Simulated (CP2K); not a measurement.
# GFN1-xTB run of BSiH3ClO (SMILES [SiH3]O[B]Cl)

What is the energy change on altering one bond length of BSiH3ClO at GFN1-xTB? 

The calculation is run with CP2K 2026.2.

### 1 The structure to begin with

BSiH3ClO has 7 atoms, charge 0, and is taken as a doublet. As SMILES, `[SiH3]O[B]Cl`. Geometry: relaxed at PBE0-D4/def2-TZVP. This is one conformer, not always the lowest.

Bond lengths: Si1–O2 1.667 Å, O2–B3 1.324 Å, B3–Cl4 1.747 Å, Si1–H5 1.480 Å, Si1–H6 1.482 Å, Si1–H7 1.480 Å. Angles: Si1–O2–B3 133.9°, O2–B3–Cl4 123.5°, O2–Si1–H5 107.1°, O2–Si1–H6 109.9°, O2–Si1–H7 107.2°, H5–Si1–H6 110.9°, H5–Si1–H7 110.6°, H6–Si1–H7 110.9°.

### 2 A single-point energy at GFN1-xTB

File molecule.inp:

```
&global
  project molecule
  run_type ENERGY
  print_level MEDIUM
&end global

&force_eval
  method QUICKSTEP
  &dft
    multiplicity 2
    lsd T
    &qs
      method XTB
      eps_default 1.0E-10
      &xtb
        gfn_type TBLITE
        &tblite
          method GFN1
        &end tblite
        check_atomic_charges F
      &end xtb
    &end qs
    &poisson
      periodic NONE
      poisson_solver ANALYTIC
    &end poisson
    &scf
      scf_guess ATOMIC
      eps_scf 1.0E-07
      max_scf 150
      added_mos 4
      &diagonalization
        algorithm STANDARD
      &end diagonalization
      &mixing
        method DIRECT_P_MIXING
        alpha 0.4
      &end mixing
      &smear ON
        method FERMI_DIRAC
        electronic_temperature [K] 300
        fixed_magnetic_moment 1.0
      &end smear
    &end scf
    &print
      &moments
        periodic F
        reference COM
        max_moment 1
      &end moments
      &mo ON
        energies T
        occupation_numbers T
        ndigits 6
        &each
          qs_scf 0
        &end each
        add_last NUMERIC
      &end mo
      &hirshfeld OFF
      &end hirshfeld
    &end print
  &end dft
  &subsys
    &cell
      abc 11.2 12.4 10.9
      periodic NONE
    &end cell
    &coord
      UNIT bohr
      Si    -1.0828131     1.4652936     0.7082694
      O      0.0848487    -1.2252984    -0.4414400
      B      2.3738740    -1.9692836    -1.1274106
      Cl     3.0330104    -4.9828298    -2.3037651
      H     -2.2701280     0.8632269     3.1673700
      H      0.9743428     3.3383902     1.0227198
      H     -2.9976726     2.3818108    -1.1119149
    &end coord
    &topology
      &center_coordinates
      &end center_coordinates
    &end topology
  &end subsys
&end force_eval
```

The run is started by

```bash
$ OMP_NUM_THREADS=1 cp2k.psmp -i molecule.inp -o molecule.out
```

Output:

```text
CP2K| version string:                                       CP2K version 2026.2
[...]
 GLOBAL| Method name                                                        CP2K
[...]
 GLOBAL| Run type                                                         ENERGY
[...]
                             - Atoms:                                          7
[...]
                             - Spherical basis functions:                     32
[...]
 Number of electrons:                                                         12
[...]
  *** SCF run converged in    16 steps ***
[...]
  Fermi energy:                                                -0.30298369918663
[...]
 TB_DIPOLE| Moment [Debye]          0.38937399       1.92993134       0.59920682
 TB_DIPOLE| Derivative [a.u.]       0.00000000       0.00000000       0.00000000
[...]
 ENERGY| Total FORCE_EVAL ( QS ) energy [hartree]            -13.912993076342190
[...]
```

It took 0.82 s on 1 thread of Intel Xeon 6975P-C (Granite Rapids), shared host; peak memory 0.2 GiB.

### 3 The distorted shape

File qs.inp:

```
&GLOBAL
  PROJECT qs
  RUN_TYPE ENERGY
  PRINT_LEVEL MEDIUM
&END GLOBAL

&FORCE_EVAL
  METHOD QS
  &DFT
    CHARGE 0
    MULTIPLICITY 2
    UNRESTRICTED_KOHN_SHAM T
    # Quickstep
    &QS
      METHOD XTB
      EPS_DEFAULT 1.0E-10
      &XTB
        GFN_TYPE TBLITE
        &TBLITE
          METHOD GFN1
        &END TBLITE
        CHECK_ATOMIC_CHARGES F
      &END XTB
    &END QS
    # isolated system
    &POISSON
      PERIODIC NONE
      POISSON_SOLVER ANALYTIC
    &END POISSON
    # self-consistent field
    &SCF
      SCF_GUESS ATOMIC
      EPS_SCF 1.0E-07
      MAX_SCF 150
      ADDED_MOS 4
      &DIAGONALIZATION
        ALGORITHM STANDARD
      &END DIAGONALIZATION
      &MIXING
        METHOD DIRECT_P_MIXING
        ALPHA 0.4
      &END MIXING
      &SMEAR ON
        METHOD FERMI_DIRAC
        ELECTRONIC_TEMPERATURE [K] 300
        FIXED_MAGNETIC_MOMENT 1.0
      &END SMEAR
    &END SCF
    # extra output
    &PRINT
      &MOMENTS
        PERIODIC F
        REFERENCE COM
        MAX_MOMENT 1
      &END MOMENTS
      &MO ON
        ENERGIES T
        OCCUPATION_NUMBERS T
        NDIGITS 6
        &EACH
          QS_SCF 0
        &END EACH
        ADD_LAST NUMERIC
      &END MO
      &HIRSHFELD OFF
      &END HIRSHFELD
    &END PRINT
  &END DFT
  # atoms, cell and kinds
  &SUBSYS
    &CELL
      ABC [angstrom] 11.3 12.9 11.1
      PERIODIC NONE
    &END CELL
    &COORD
      UNIT bohr
      Si    -1.2805597     2.3693840     1.0611870
      O     -0.1128979    -0.3212081    -0.0885223
      B      2.1761273    -1.0651933    -0.7744929
      Cl     3.0330104    -4.9828298    -2.3037651
      H     -2.4678746     1.7673172     3.5202876
      H      0.7765962     4.2424805     1.3756375
      H     -3.1954192     3.2859011    -0.7589972
    &END COORD
    &TOPOLOGY
      &CENTER_COORDINATES
      &END CENTER_COORDINATES
    &END TOPOLOGY
  &END SUBSYS
&END FORCE_EVAL
```

The run is started by

```bash
$ OMP_NUM_THREADS=1 cp2k.psmp -i qs.inp -o qs.out
```

Output:

```text
CP2K| version string:                                       CP2K version 2026.2
[...]
 GLOBAL| Method name                                                        CP2K
[...]
 GLOBAL| Run type                                                         ENERGY
[...]
                             - Atoms:                                          7
[...]
                             - Spherical basis functions:                     32
[...]
 Number of electrons:                                                         12
[...]
  *** SCF run converged in    19 steps ***
[...]
  Fermi energy:                                                -0.36037350237600
[...]
 TB_DIPOLE| Moment [Debye]         -0.74127623       4.50908759       1.71000856
 TB_DIPOLE| Derivative [a.u.]       0.00000000       0.00000000       0.00000000
[...]
 ENERGY| Total FORCE_EVAL ( QS ) energy [hartree]            -13.878803840719716
[...]
```

Run time: 0.78 s. Hardware: 1 thread of Intel Xeon 6975P-C (Granite Rapids), shared host; peak memory 0.2 GiB.

### 4 Results

Level: GFN1-xTB.

```
                                                          quantity         value
                                         first shape: total energy  -13.91299 Eh
            first shape: dipole moment (from atomic charges alone)        2.06 D
                   first shape: HOMO energy (highest over α and β)      -8.94 eV
                    first shape: LUMO energy (lowest over α and β)      -8.19 eV
                                    first shape: dispersion energy  -5.61 kJ/mol
                                     distorted shape: total energy  -13.87880 Eh
        distorted shape: dipole moment (from atomic charges alone)        4.88 D
               distorted shape: HOMO energy (highest over α and β)     -10.72 eV
                distorted shape: LUMO energy (lowest over α and β)     -10.11 eV
                                distorted shape: dispersion energy  -5.42 kJ/mol
energy change with the B3–Cl4 bond stretched from 1.747 to 2.271 Å      0.930 eV
```

In words: With the B3–Cl4 bond stretched from 1.747 to 2.271 Å the energy rises by 0.93 eV (89.8 kJ/mol). The first shape isn't relaxed at this level, so the change isn't measured from a minimum. The dipole (first shape) comes from point charges on the atoms alone, without atomic dipoles, so it is partial. The dipole (distorted shape) comes from point charges on the atoms alone, without atomic dipoles, so it is partial.
